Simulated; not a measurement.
# SnH2− (doublet): trial inputs and their diagnosis at a displaced geometry (v2)

1 input is run for SnH2− (doublet) as typed; the log has to tell whether the result can be used and what must change.

Program: an electronic-structure code, Gaussian basis. Level of theory: the settings change from run to run. These are calculated values, not measurements.

14 further runs of the same task are left out: 4 that didn't finish, 10 set aside as unsound or not needed.

## (1) What is computed

The geometry is a PBE0/def2-TZVPD stationary point (not a proven minimum) with its atoms shifted at random (size 0.100 Å). No spin-orbit coupling is included. Elements past krypton take def2 core potentials.

3 atoms, charge -1, spin multiplicity 2.

Atoms are counted from 1 here; the program's logs count them from 0.

Bond lengths: Sn1–H2 1.809 Å, Sn1–H3 1.792 Å. Angles: H2–Sn1–H3 91.0°.

## (2) Attempt 1

The input, in.yaml:

```yaml
crystal:
  periodic: [false, false, false]
  atoms:
    - {symbol: Sn, position_ang: [0.002113, -0.020958, -0.000125]}
    - {symbol: H, position_ang: [-0.162761, 1.250393, -1.276626]}
    - {symbol: H, position_ang: [-0.086140, 1.217963, 1.291387]}
basis:
  gaussian: {orbitals: def2-TZVP}
total_charge: -1
magnetization: {spin_polarized: false, initial_magnetization: 1}
correlation: {method: sc_nevpt2, electrons: outside_noble_gas}
```

Command:

```sh
> dft run in.yaml --threads 1 --pin off --events-out ev --progress --plain --max-ram 2393MiB
```

The log of the run:

```text
Error: this correlation method needs an active space: name one as the reference
```

Wall time 0.03 s (1 thread of Arm Neoverse N1, shared host).

Diagnosis: The run was refused. This method needs an active space and has none. Fix: add an active_space block.

## (3) How the runs ended

```
attempt                  level    ended                                           cause    time
      1  'sc_nevpt2'/def2-TZVP  refused  this method needs an active space and has none  0.03 s
```

1 refused.
